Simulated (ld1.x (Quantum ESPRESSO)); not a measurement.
# Eu: generating and testing an ultrasoft potential

Task: generate the file, and judge it by its errors in other configurations, its logarithmic derivatives, its ghosts and its cutoff.

Program: ld1.x (Quantum ESPRESSO) 7.5. Reference atom: PBE, scalar-relativistic, spherical and spin-unpolarised. All values are calculated.

## (1) The design

The settings as typed:

```json
{
 "element": "europium (Eu, Z = 63)",
 "type": "ultrasoft",
 "frozen core": "[Kr] 4d10",
 "valence charge": "17",
 "reference configuration": "4f7 5s2 5p6 5d1 6s1 6p0",
 "partial waves": "5s (bound): rcut 1.80, rcutus 2.15 bohr; 6s (bound): rcut 1.80, rcutus 2.15 bohr; 5p (bound): rcut 2.15, rcutus 2.55 bohr; 6p (bound, empty): rcut 2.15, rcutus 2.55 bohr; 5d (bound): rcut 3.00, rcutus 3.45 bohr; 5d channel at 1.25 Ry: rcut 3.00, rcutus 3.45 bohr; 4f (bound): rcut 1.10, rcutus 1.45 bohr; 4f channel at 3.45 Ry: rcut 1.10, rcutus 1.45 bohr",
 "local potential": "all-electron potential smoothed inside 3.35 bohr (lloc = -2)",
 "core correction": "not asked for",
 "augmentation charge": "PSQ, inside the norm-conserving radii"
}
```

The nodes and maxima of the atom's own shells, from an earlier all-electron run, set the scale for the radii.

All-electron outer shells of the reference configuration (PBE, scalar-relativistic, ld1.x):

| shell | level (eV) | outermost node (bohr) | outermost maximum (bohr) |
| --- | --- | --- | --- |
| 4p | -257.42 | 0.30 | 0.55 |
| 4d | -133.91 | 0.27 | 0.57 |
| 5s | -43.63 | 0.67 | 1.23 |
| 5p | -22.81 | 0.72 | 1.41 |
| 6s | -3.30 | 1.67 | 3.69 |
| 4f | -1.77 | – | 0.60 |
| 6p | -1.08 | 2.04 | 5.18 |
| 5d | -1.07 | 0.82 | 2.24 |

## (2) Generation

Eu.in reads:

```
 &input
   title='Eu', zed=63., rel=1, dft='PBE', iswitch=3,
   config='[Xe] 4f7 5d1 6s1 6p0',
   nld=4, rlderiv=3.75, eminld=-5.0, emaxld=5.0, deld=0.02
 /
 &inputp
   pseudotype=3, tm=.true., lloc=-2, rcloc=3.35,
   nlcc=.false.,
   which_augfun='PSQ', rmatch_augfun_nc=.true.,
   file_pseudopw='Eu.UPF', file_wfcaegen='ae.wfc', file_wfcncgen='nc.wfc', file_beta='beta', file_chi='chi', file_wfcusgen='us.wfc'
 /
8
5S  1  0   2.00   0.00  1.80  2.15  0.0
6S  2  0   1.00   0.00  1.80  2.15  0.0
5P  2  1   6.00   0.00  2.15  2.55  0.0
6P  3  1   0.00   0.00  2.15  2.55  0.0
5D  3  2   1.00   0.00  3.00  3.45  0.0
5D  3  2   0.00   1.25  3.00  3.45  0.0
4F  4  3   7.00   0.00  1.10  1.45  0.0
4F  4  3   0.00   3.45  1.10  1.45  0.0
 &test
   configts(1)='4f7 5s2 5p6 5d1 6s1 6p0'
 /
```

Started as:

```bash
$ ld1.x < Eu.in > Eu.out
```

Output in Eu.out (without the banner and most projector matrices):

```text
     Program LD1 v.7.5
     --------------------------- All-electron run ----------------------------

     Eu
     scalar relativistic calculation

     atomic number is 63.00
     dft =PBE   lsd =0 sic =0 latt =0  beta=0.20 tr2=1.0E-14
     Exchange-correlation= PBE
                           (   1   4   3   4   0   0   0)
     mesh =1261 r(mesh) = 100.16965 a.u. xmin = -7.00 dx = 0.01250
     1 Ry =  13.60569312 eV, c = 137.03599908

     n l     nl                  e(Ry)          e(Ha)          e(eV)
     1 0     1S 1( 2.00)     -3555.1732     -1777.5866    -48370.5954
     2 0     2S 1( 2.00)      -583.7446      -291.8723     -7942.2498
     2 1     2P 1( 6.00)      -520.0523      -260.0261     -7075.6719
     3 0     3S 1( 2.00)      -128.4060       -64.2030     -1747.0532
     3 1     3P 1( 6.00)      -108.5879       -54.2939     -1477.4134
     4 0     4S 1( 2.00)       -25.4383       -12.7191      -346.1055
     4 1     4P 1( 6.00)       -18.9199        -9.4600      -257.4184
     3 2     3D 1(10.00)       -82.1074       -41.0537     -1117.1283
     5 0     5S 1( 2.00)        -3.2068        -1.6034       -43.6304
     5 1     5P 1( 6.00)        -1.6767        -0.8384       -22.8129
     4 2     4D 1(10.00)        -9.8419        -4.9210      -133.9061
     4 3     4F 1( 7.00)        -0.1304        -0.0652        -1.7741
     5 2     5D 1( 1.00)        -0.0783        -0.0391        -1.0652
     6 0     6S 1( 1.00)        -0.2427        -0.1213        -3.3015
     6 1     6P 1( 0.00)        -0.0791        -0.0396        -1.0765

     final scf error:  6.0E-15 reached in  38 iterations

     Etot =  -21687.975562 Ry,  -10843.987781 Ha, -295079.939950 eV

     Ekin =   23236.924441 Ry,   11618.462220 Ha,  316154.463065 eV
     Encl =  -52869.284627 Ry,  -26434.642314 Ha, -719323.262273 eV
     Eh   =    8428.462523 Ry,    4214.231261 Ha,  114675.074582 eV
     Exc  =    -484.077898 Ry,    -242.038949 Ha,   -6586.215324 eV

     normalization and overlap integrals

     s(1S/1S) =  1.000000  <r> =   0.0223  <r2> =    0.0007  r(max) =   0.0142
     s(2S/2S) =  1.000000  <r> =   0.0951  <r2> =    0.0107  r(max) =   0.0806
     s(2P/2P) =  1.000000  <r> =   0.0839  <r2> =    0.0086  r(max) =   0.0652
     s(3S/3S) =  1.000000  <r> =   0.2495  <r2> =    0.0711  r(max) =   0.2275
     s(3P/3P) =  1.000000  <r> =   0.2480  <r2> =    0.0713  r(max) =   0.2247
     s(4S/4S) =  1.000000  <r> =   0.5660  <r2> =    0.3615  r(max) =   0.5256
     s(4P/4P) =  1.000000  <r> =   0.5993  <r2> =    0.4085  r(max) =   0.5526
     s(3D/3D) =  1.000000  <r> =   0.2259  <r2> =    0.0600  r(max) =   0.1839
     s(5S/5S) =  1.000000  <r> =   1.3829  <r2> =    2.1545  r(max) =   1.2298
     s(5P/5P) =  1.000000  <r> =   1.6375  <r2> =    3.0580  r(max) =   1.4111
     s(4D/4D) =  1.000000  <r> =   0.6539  <r2> =    0.4964  r(max) =   0.5737
     s(4F/4F) =  1.000001  <r> =   0.9879  <r2> =    1.4029  r(max) =   0.5956
     s(5D/5D) =  1.000000  <r> =   3.7759  <r2> =   18.7144  r(max) =   2.2409
     s(6S/6S) =  1.000000  <r> =   4.4082  <r2> =   22.2219  r(max) =   3.6946
     s(6P/6P) =  1.000000  <r> =   6.4676  <r2> =   48.5457  r(max) =   5.1777

     ------------------------ End of All-electron run ------------------------

     --------------------- Generating US pseudopotential ---------------------

      Generating local potential from pseudized AE potential:
      Matching radius rcloc =   3.3500
      Enforcing V''(0)=0 (lloc=-2)

      Local pseudo, rcloc= 3.343 Estimated cut-off energy=     3.04 Ry
      Wfc-us  5S rcutus= 2.132  Estimated cut-off energy=    11.99 Ry
      Wfc-us  6S rcutus= 2.132  Estimated cut-off energy=    23.83 Ry
      Wfc-us  5P rcutus= 2.539  Estimated cut-off energy=    13.17 Ry
      Wfc-us  6P rcutus= 2.539  Estimated cut-off energy=    24.12 Ry
      Wfc-us  5D rcutus= 3.428  Estimated cut-off energy=     9.65 Ry
      Wfc-us  5D rcutus= 3.428  Estimated cut-off energy=    18.48 Ry
      Wfc-us  4F rcutus= 1.465  Estimated cut-off energy=    73.87 Ry
      Wfc-us  4F rcutus= 1.465  Estimated cut-off energy=    64.24 Ry

     Q pseudized with Bessel functions
     Expected ecutrho=     454.2915 due to l1=  3   l2=  3

     ------------------- End of pseudopotential generation -------------------

     [... the all-electron block is printed once more ...]


     Computing logarithmic derivative in   3.76457
     Computing logarithmic derivative in   3.76457
     Computing the partial wave expansion
     R is outside the sphere for l=    0 j= 0.00
     R is outside the sphere for l=    0 j= 0.00
     R is outside the sphere for l=    1 j= 0.00
     R is outside the sphere for l=    1 j= 0.00
     R is outside the sphere for l=    2 j= 0.00
     R is outside the sphere for l=    2 j= 0.00
     R is outside the sphere for l=    3 j= 0.00
     R is outside the sphere for l=    3 j= 0.00

     ---------------------- Testing the pseudopotential ----------------------

     Eu
     scalar relativistic calculation

     atomic number is 63.00   valence charge is 17.00
     dft =PBE   lsd =0 sic =0 latt =0  beta=0.20 tr2=1.0E-14
     mesh =1261 r(mesh) = 100.16965 xmin = -7.00 dx = 0.01250

     n l     nl             e AE (Ry)        e PS (Ry)    De AE-PS (Ry)
     4 3     4F   1( 7.00)       -0.13039       -0.13039       -0.00001
     1 0     5S   1( 2.00)       -3.20678       -3.20677       -0.00001
     2 1     5P   1( 6.00)       -1.67672       -1.67671       -0.00001
     3 2     5D   1( 1.00)       -0.07829       -0.07829       -0.00000
     2 0     6S   1( 1.00)       -0.24265       -0.24265       -0.00000
     3 1     6P   1( 0.00)       -0.07912       -0.07912       -0.00000

     eps = 4.4E-17  iter = 11

     Etot =  -21687.975562 Ry,  -10843.987781 Ha, -295079.939950 eV
     Etotps =  -175.971438 Ry,     -87.985719 Ha,   -2394.213380 eV

     Ekin =      53.281054 Ry,      26.640527 Ha,     724.925666 eV
     Encl =    -327.080772 Ry,    -163.540386 Ha,   -4450.160611 eV
     Ehrt =     164.118737 Ry,      82.059368 Ha,    2232.949167 eV
     Ecxc =     -19.384685 Ry,      -9.692342 Ha,    -263.742074 eV
     Epseu=     -46.905771 Ry,     -23.452886 Ha,    -638.185528 eV

     ---------------------- End of pseudopotential test ----------------------
```

It took 1.7 s on 1 thread of Neoverse-V1, shared host. This counts the later configuration tests of the new file too.

Partial waves on a coarse radial grid (AE all-electron, PS pseudo):

```
r (bohr)    6p AE    6p PS
   0.173  -0.0616  -0.0193
   0.345   0.0501  -0.0716
   0.518   0.0863  -0.1438
   0.690   0.0092  -0.2167
   0.862  -0.0806  -0.2729
   1.035  -0.1398  -0.2999
   1.208  -0.1621  -0.2924
   1.380  -0.1547  -0.2543
   1.553  -0.1269  -0.1947
   1.725  -0.0868  -0.1261
   1.898  -0.0400  -0.0579
   2.070   0.0088   0.0032
   2.242   0.0574   0.0566
   2.415   0.1043   0.1043
   2.588   0.1483   0.1483
   2.760   0.1887   0.1887
   2.932   0.2256   0.2256
   3.105   0.2591   0.2591
   3.278   0.2891   0.2891
   3.450   0.3156   0.3156
   3.623   0.3390   0.3390
   3.795   0.3592   0.3592
   3.968   0.3766   0.3766
   4.140   0.3911   0.3911
   4.312   0.4029   0.4029
   4.485   0.4122   0.4122
```

## (3) Configuration tests

Eu.test.in reads:

```
 &input
   title='Eu', zed=63., rel=1, dft='PBE', iswitch=2,
   config='[Xe] 4f7 5d1 6s1 6p0'
 /
 &test
   file_pseudo='Eu.UPF', nconf=8,
   configts(1)='4f7 5s2 5p6 5d1 6s1 6p0',
   configts(2)='4f7 5s2 5p6 5d0 6s2 6p0',
   configts(3)='4f7 5s2 5p6 5d0 6s1 6p0',
   configts(4)='4f7 5s2 5p6 5d0 6s0 6p0',
   configts(5)='4f7 5s2 5p6 5d0 6s1 6p1',
   configts(6)='4f6 5s2 5p6 5d1 6s2 6p0',
   configts(7)='4f7 5s1 5p6 5d0 6s2 6p0',
   configts(8)='4f6 5s2 5p6 5d0 6s2 6p0'
 /
```

Started as:

```bash
$ ld1.x < Eu.test.in > Eu.test.out
```

Eu.test.out, the pseudopotential blocks:

```text
     ---------------------- Testing the pseudopotential ----------------------

     Eu
     scalar relativistic calculation

     atomic number is 63.00   valence charge is 17.00
     dft =PBE   lsd =0 sic =0 latt =0  beta=0.20 tr2=1.0E-14
     mesh =1261 r(mesh) = 100.16965 xmin = -7.00 dx = 0.01250

     n l     nl             e AE (Ry)        e PS (Ry)    De AE-PS (Ry)
     4 3     4F   1( 7.00)       -0.13039       -0.13039       -0.00001
     1 0     5S   1( 2.00)       -3.20678       -3.20677       -0.00001
     2 1     5P   1( 6.00)       -1.67672       -1.67671       -0.00001
     3 2     5D   1( 1.00)       -0.07829       -0.07829       -0.00000
     2 0     6S   1( 1.00)       -0.24265       -0.24265       -0.00000
     3 1     6P   1( 0.00)       -0.07912       -0.07912       -0.00000

     eps = 2.6E-16  iter = 11

     Etot =  -21687.975562 Ry,  -10843.987781 Ha, -295079.939950 eV
     Etotps =  -175.971438 Ry,     -87.985719 Ha,   -2394.213386 eV

     Ekin =      53.281053 Ry,      26.640527 Ha,     724.925660 eV
     Encl =    -327.080772 Ry,    -163.540386 Ha,   -4450.160614 eV
     Ehrt =     164.118737 Ry,      82.059368 Ha,    2232.949170 eV
     Ecxc =     -19.384685 Ry,      -9.692342 Ha,    -263.742074 eV
     Epseu=     -46.905771 Ry,     -23.452886 Ha,    -638.185528 eV

     ---------------------- End of pseudopotential test ----------------------
```

7 tests gave no usable energy difference (4f7 5s2 5p6 5d0 6s2 6p0; 4f7 5s2 5p6 5d0 6s1 6p0; 4f7 5s2 5p6 5d0 6s0 6p0; 4f7 5s2 5p6 5d0 6s1 6p1; others); the test run stopped with "negative rho".

## (4) Does it scatter like the atom?

Taken from the files of the generation run. The phase is arctan(r·u′/u) with u = r·R, unwrapped, with energies in Ry. A pole is an energy at which the radial function vanishes at the test radius. The pseudo phase is shifted by a multiple of π to meet the all-electron one at the reference energy. Levels narrower than the energy grid can be missing from the poles. The last column is the largest difference on the grid between −1 and +1 Ry.

```tsv
channel	radius (bohr)	reference (Ry)	poles AE	poles PS	window around the reference with phases within 0.05 rad (Ry)	largest difference near zero (rad)
s	3.77	-0.24	-3.21, 0.88	-3.21, 0.88	the whole range	0.000
p	3.77	-0.08	-1.65, 1.71	-1.65, 1.72	below 3.4	0.001
d	3.77	-0.08	0.28, 3.28	0.28, 3.24	below 5.0	0.000
f	3.77	-0.13	-0.12, 2.18	-0.12, 2.22	below 0.7	0.137
```

Phases (rad) along the scan:

```
E (Ry)    f AE    f PS    d AE    d PS
 -5.00   1.457   1.457   1.452   1.451
 -4.48   1.451   1.451   1.445   1.445
 -3.96   1.444   1.444   1.437   1.436
 -3.44   1.436   1.436   1.427   1.426
 -2.92   1.426   1.427   1.414   1.414
 -2.40   1.414   1.414   1.397   1.397
 -1.88   1.398   1.398   1.373   1.373
 -1.36   1.375   1.376   1.335   1.335
 -0.84   1.340   1.341   1.257   1.257
 -0.32   1.265   1.267   0.897   0.896
  0.20  -1.938  -1.932  -1.502  -1.502
  0.72  -2.346  -2.302  -1.794  -1.794
  1.24  -4.091  -4.008  -2.221  -2.221
  1.76  -4.587  -4.570  -4.050  -4.053
  2.28  -4.734  -4.726  -4.523  -4.526
  2.80  -4.851  -4.847  -4.649  -4.652
  3.32  -5.099  -5.099  -4.717  -4.721
  3.84  -6.974  -6.949  -4.772  -4.780
  4.36  -7.646  -7.632  -4.839  -4.853
  4.88  -7.770  -7.757  -4.969  -5.006
```

## (5) Cutoff and ghost test in a Bessel basis

This step uses the generator's waves and projectors in a separate script. Basis: spherical Bessel functions vanishing at 20 bohr, q² up to the cutoff; potential fixed at the reference.

All-electron valence levels (Ry): 5s -3.2068, 6s -0.2427, 5p -1.6767, 6p -0.0791, 5d -0.0783, 4f -0.1304. The lowest levels of each channel (Ry) by cutoff; the last column sums, over occupied levels, occupation times the distance from the level at 400 Ry. A positive value at high cutoff is not a bound level.

```
cutoff (Ry)     s #1     s #2     p #1     p #2     d #1     f #1  Σ f·Δε (mRy)
          8  -3.1872  -0.2268  -1.6596  -0.0679  -0.0782   0.0818        1643.7
         15  -3.2064  -0.2410  -1.6764  -0.0770  -0.0784   0.0818        1489.9
         25  -3.2067  -0.2428  -1.6767  -0.0790  -0.0784   0.0817        1485.4
         40  -3.2068  -0.2429  -1.6767  -0.0791  -0.0784   0.0296        1120.4
         50  -3.2068  -0.2429  -1.6767  -0.0791  -0.0784  -0.1064         168.2
         70  -3.2068  -0.2429  -1.6767  -0.0791  -0.0784  -0.1291           9.0
        100  -3.2068  -0.2429  -1.6767  -0.0791  -0.0784  -0.1302           1.3
        110  -3.2068  -0.2429  -1.6767  -0.0791  -0.0784  -0.1303           0.9
        140  -3.2068  -0.2429  -1.6767  -0.0791  -0.0784  -0.1304           0.4
        400  -3.2068  -0.2429  -1.6767  -0.0791  -0.0784  -0.1304           0.0
```

The sum stays within 10 mRy from 70 Ry and within 1 mRy from 110 Ry. The sum leaves out empty levels, which can need more. Ghost test: no level below the all-electron spectrum of its channel (s, p, d, f tested).

## (6) Outcome

```
                                                quantity                        value
               cutoffs for 10 and 1 mRy, occupied levels             70 Ry and 110 Ry
                                            bound ghosts                   none found
                                     configuration tests  no usable energy difference
largest phase difference near zero energy, channels read                    0.137 rad
         lowest eigenvalue of the overlap (Bessel basis)                    0.105 (p)
               density cutoff estimated by the generator                       454 Ry
```

**Reading.** The test run broke off, so later configurations gave nothing; no test gave an energy difference. By its cutoff, 70 Ry for the looser tolerance, it is of middling hardness. The slowest occupied level is 4f: taken alone it needs 90 Ry to come within 1 mRy, against 18 Ry for 6s. The Bessel-basis test finds no level below the valence levels. Of the channels read, f scatters worst near zero energy, by up to 0.14 rad. All of this concerns the isolated atom, not yet a solid.
